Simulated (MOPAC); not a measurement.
# MNDO run of C6H4F2 (1,3-difluorobenzene)

What is the vertical ionisation energy of C6H4F2 (1,3-difluorobenzene) at MNDO? 

The calculation is run with MOPAC 23.2.5.

6 further runs of the same task are left out: 6 set aside as unsound or not needed.

## 1. Starting point

The species is C6H4F2 (12 atoms), meant as a singlet with charge 0. As SMILES, `Fc1cccc(F)c1`. The shape was relaxed beforehand at MNDO.

Bond lengths: F1–C2 1.325 Å, C2–C3 1.422 Å, C3–C4 1.404 Å, C4–C5 1.404 Å, C5–C6 1.422 Å, C6–F7 1.325 Å, C2–C8 1.420 Å, C6–C8 1.420 Å, C3–H9 1.090 Å, C4–H10 1.091 Å, C5–H11 1.090 Å, C8–H12 1.090 Å. Some angles: F1–C2–C3 119.8°, F1–C2–C8 119.5°, C3–C2–C8 120.7°, C2–C3–C4 119.3°, C3–C4–C5 121.2°, C4–C5–C6 119.3°, C5–C6–F7 119.8°, C5–C6–C8 120.7°, F7–C6–C8 119.5°, C2–C8–C6 118.7°.

## 2. The harmonic vibrations at MNDO

Input file job.mop:

```
MNDO THERMO FORCE SINGLET AUX(PRECISION=6) T=10M THREADS=1
MNDO frequencies
Fc1cccc(F)c1
F      0.637187 +1    -1.632123 +1     2.090937 +1
C      0.333943 +1    -0.836052 +1     1.076400 +1
C      1.323185 +1     0.034715 +1     0.541661 +1
C      0.991457 +1     0.874626 +1    -0.533063 +1
C     -0.297727 +1     0.870984 +1    -1.088570 +1
C     -1.285099 +1    -0.000586 +1    -0.551915 +1
F     -2.504652 +1    -0.011221 +1    -1.069138 +1
C     -0.978765 +1    -0.862297 +1     0.534835 +1
H      2.330309 +1     0.053738 +1     0.958330 +1
H      1.749890 +1     1.543051 +1    -0.944415 +1
H     -0.534016 +1     1.531339 +1    -1.923025 +1
H     -1.736189 +1    -1.530462 +1     0.945093 +1
```

The run is started by

```
$ mopac job.mop
```

job.out:

```text
MOPAC v23.2.5
MNDO CALCULATION RESULTS
[...]
           Empirical Formula: C6 H4 F2  =    12 atoms
      MOLECULAR POINT GROUP   :   C2v
[...]
 DIPOLE           X         Y         Z       TOTAL
 POINT-CHG.     0.930     1.622     0.001     1.869
 HYBRID         0.028     0.049     0.000     0.056
 SUM            0.958     1.670     0.002     1.926
          GRADIENT NORM =   0.15202
[...]
          ZERO POINT ENERGY      56.512 KCAL/MOL
[...]
 FREQUENCY           215.13         C  3 -- C  4         +20.0% (144.2%)      0.0%
[...]
 FREQUENCY           216.33         C  6 -- C  8         +30.4% (162.3%)      0.0%
[...]
 FREQUENCY          3402.54         C  4 -- H 10         +76.0% ( 88.2%)    100.0%
[...]
 FREQUENCY          3412.63         C  8 -- H 12         +95.2% ( 98.6%)    100.0%
[...]
 FREQUENCY          3413.47         C  3 -- H  9         +49.0% ( 70.7%)    100.0%
[...]
 FREQUENCY          3418.45         C  5 -- H 11         +36.8% ( 61.3%)    100.0%
[...]
   TEMP. (K)   PARTITION FUNCTION   H.O.F.    ENTHALPY  HEAT CAPACITY ENTROPY
                                   KCAL/MOL   CAL/MOLE    CAL/K/MOL  CAL/K/MOL
 298.00  VIB.     0.4918D+01                  1840.0919    15.8413     9.3402
         ROT.     0.1601D+06                   888.2803     2.9808    26.7947
         INT.     0.7874D+06                  2728.3722    18.8221    36.1349
         TRA.     0.1178D+28                  1480.4672     4.9680    40.1088
         TOT.                      -71.009    4208.8394    23.7901    76.2437
 200.00  VIB.     0.1984D+01                   626.4520     8.9257     4.4933
         ROT.     0.8803D+05                   596.1613     2.9808    25.6060
[...]
           FORCE CONSTANT IN CARTESIAN COORDINATES (Millidynes/A)
    ATOM   CHEMICAL       X               Y               Z
   NUMBER   SYMBOL  FORCE CONSTANT  FORCE CONSTANT  FORCE CONSTANT
      1       F       12.457361        1.307495        0.386178
      2       C       16.394874       10.917299        2.628393
      3       C       11.747475       11.637629        2.431318
      4       C       11.506592       11.944750        2.533990
      5       C       12.245353       11.139750        2.431317
      6       C       12.330391       14.981782        2.628394
      7       F        4.155603        9.609251        0.386180
      8       C       11.533687       11.987336        2.378345
      9       H        2.283969        5.118658        0.398458
     10       H        2.289774        5.067843        0.412284
[...]
 * JOB ENDED NORMALLY *
[...]
```

Run time: 0.14 s. Hardware: 1 thread of AMD EPYC 9R45 (Zen 5), shared host.

## 3. The doublet cation: the energy at MNDO

Input file run.mop:

```
MNDO DOUBLET CHARGE=1 DISP 1SCF AUX(PRECISION=9) THREADS=1


F      0.637187 +1    -1.632123 +1     2.090937 +1
C      0.333943 +1    -0.836052 +1     1.076400 +1
C      1.323185 +1     0.034715 +1     0.541661 +1
C      0.991457 +1     0.874626 +1    -0.533063 +1
C     -0.297727 +1     0.870984 +1    -1.088570 +1
C     -1.285099 +1    -0.000586 +1    -0.551915 +1
F     -2.504652 +1    -0.011221 +1    -1.069138 +1
C     -0.978765 +1    -0.862297 +1     0.534835 +1
H      2.330309 +1     0.053738 +1     0.958330 +1
H      1.749890 +1     1.543051 +1    -0.944415 +1
H     -0.534016 +1     1.531339 +1    -1.923025 +1
H     -1.736189 +1    -1.530462 +1     0.945093 +1
```

The run is started by

```
$ mopac run.mop
```

run.out (excerpt; [...] marks lines left out):

```text
MOPAC v23.2.5
MNDO CALCULATION RESULTS
[...]
           Empirical Formula: C6 H4 F2  =    12 atoms
      MOLECULAR POINT GROUP   :   C2v
[...]
     SCF FIELD WAS ACHIEVED
[...]
                              SUM =        143.60909 KCAL/MOL = FINAL HEAT OF FORMATION
          TOTAL ENERGY            =      -1772.90750 EV
          ELECTRONIC ENERGY       =      -5976.17177 EV
          CORE-CORE REPULSION     =       4203.26428 EV
          COSMO AREA              =        136.27 SQUARE ANGSTROMS
          COSMO VOLUME            =        127.11 CUBIC ANGSTROMS
          IONIZATION POTENTIAL    =         15.683708 EV
          ALPHA SOMO LUMO (EV)    =        -15.684 -7.283
          BETA  SOMO LUMO (EV)    =        -16.051 -8.888
          NO. OF ALPHA ELECTRONS  =         21
          NO. OF BETA  ELECTRONS  =         20
          MOLECULAR WEIGHT        =        114.0944         POINT GROUP:  C2v
[...]
                             CARTESIAN COORDINATES
   1    F        0.637187000    -1.632123000     2.090937000
[...]
              NET ATOMIC CHARGES AND DIPOLE CONTRIBUTIONS
  ATOM NO.   TYPE          CHARGE      No. of ELECS.   s-Pop       p-Pop
    1          F          -0.084618        7.0846     1.88224     5.20237
    2          C           0.347562        3.6524     1.18720     2.46523
    3          C           0.059826        3.9402     1.23186     2.70831
    4          C          -0.057214        4.0572     1.21661     2.84061
    5          C           0.059771        3.9402     1.23184     2.70839
    6          C           0.347642        3.6524     1.18720     2.46515
    7          F          -0.084594        7.0846     1.88224     5.20235
    8          C          -0.178573        4.1786     1.22102     2.95755
    9          H           0.145901        0.8541     0.85410
   10          H           0.138263        0.8617     0.86174
   11          H           0.145891        0.8541     0.85411
   12          H           0.160143        0.8399     0.83986
 DIPOLE           X         Y         Z       TOTAL
 POINT-CHG.     2.490     2.194    -1.351     3.584
 HYBRID        -0.024    -0.021     0.013     0.034
 SUM            2.467     2.173    -1.339     3.550
[...]
                    (S**2)  =    0.882167
[...]
 * JOB ENDED NORMALLY *
[...]
```

It took 0.04 s on 1 thread of AMD EPYC 9R45 (Zen 5), shared host.

## 4. Summary of results

At MNDO:

| quantity | value |
| --- | --- |
| run 2, MNDO: heat of formation | -71.0 kcal/mol |
| run 2, MNDO: lowest harmonic wavenumber | 215 cm⁻¹ |
| run 2, MNDO: highest harmonic wavenumber | 3418 cm⁻¹ |
| run 2, MNDO: zero-point energy | 236.4 kJ/mol |
| doublet cation: total energy | -65.15315 Eh |
| doublet cation: HOMO energy (over α and β) | -15.68 eV |
| doublet cation: LUMO energy (over α and β) | -8.89 eV |
| doublet cation: heat of formation | 143.6 kcal/mol |
| doublet cation: ⟨S²⟩ | 0.882 |
| vertical ionisation energy (to the doublet cation) | 9.307 eV |

Removing an electron at fixed nuclei costs 9.31 eV (898 kJ/mol). All 30 modes (run 2, MNDO) are real, so the shape is a minimum at this level. ⟨S²⟩ (doublet cation) is 0.88 where a pure doublet has 0.75: the reference is spin-contaminated.
